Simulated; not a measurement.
# CH6OSSi: the cost of one run

Method: PBE0-D4, def2-SVP first, then def2-TZVP; program: unnamed code, Gaussian basis.

114 further runs of the same task are left out: 114 set aside as unsound or not needed.

## Step 1: The system as given

The guess: 10 atoms, charge 0, spin multiplicity 1.

Atoms are counted from 1 here; the program's logs count them from 0.

Bond lengths: Si1–O2 1.862 Å, Si1–S3 2.053 Å, Si1–H5 1.454 Å, Si1–C6 1.896 Å, O2–H4 1.161 Å, O2–H7 0.965 Å, C6–H8 1.087 Å, C6–H9 1.085 Å, C6–H10 1.087 Å. Angles: O2–Si1–S3 85.1°, O2–Si1–H5 100.6°, O2–Si1–C6 105.4°, S3–Si1–H5 123.0°, S3–Si1–C6 122.7°, H5–Si1–C6 110.3°, Si1–O2–H4 84.0°, Si1–O2–H7 128.0°, H4–O2–H7 122.6°, Si1–C6–H8 111.6°, Si1–C6–H9 110.2°, Si1–C6–H10 112.1°, H8–C6–H9 107.2°, H8–C6–H10 108.1°, H9–C6–H10 107.5°.

Coordinates:

```xyz
10
charge 0, multiplicity 1
Si   -0.7412    0.1377   -0.2472
O     0.6278    1.0411   -1.1284
S    -0.9747   -0.8748   -2.0175
H     0.3796    0.3165   -2.0013
H    -1.5880    1.2517    0.1464
C     0.0715   -0.6412    1.2783
H     1.5299    1.1967   -0.8223
H     0.8258   -1.3731    1.0007
H    -0.6725   -1.1580    1.8758
H     0.5419    0.1034    1.9154
```

Distances that are to change: O2–H4 1.16 Å, Si1–O2 1.86 Å, S3–H4 1.80 Å.

## Step 2: Relaxing the guess with the reacting distances held

Input file hold/in.yaml:

```yaml
crystal:
  periodic: [false, false, false]
  atoms:
    - {symbol: Si, position_ang: [-0.741200, 0.137700, -0.247200]}
    - {symbol: O, position_ang: [0.627800, 1.041100, -1.128400]}
    - {symbol: S, position_ang: [-0.974700, -0.874800, -2.017500]}
    - {symbol: H, position_ang: [0.379600, 0.316500, -2.001300]}
    - {symbol: H, position_ang: [-1.588000, 1.251700, 0.146400]}
    - {symbol: C, position_ang: [0.071500, -0.641200, 1.278300]}
    - {symbol: H, position_ang: [1.529900, 1.196700, -0.822300]}
    - {symbol: H, position_ang: [0.825800, -1.373100, 1.000700]}
    - {symbol: H, position_ang: [-0.672500, -1.158000, 1.875800]}
    - {symbol: H, position_ang: [0.541900, 0.103400, 1.915400]}
basis:
  gaussian: {orbitals: def2-SVP}
hamiltonian: {xc: pbe0, dispersion: d4}
relax: {f_tol: 0.04, max_steps: 150, escape_saddle: false, constraints: [{distance: [1, 3]}, {distance: [0, 1]}, {distance: [2, 3]}]}
```

Started as:

```console
$ dft run in.yaml --threads 4 --pin off --events-out ev --progress --plain --max-ram 9574MiB
```

**Question.** How long does this run take on 4 threads of Intel Xeon at 2.70GHz, shared host?

About 16 s.
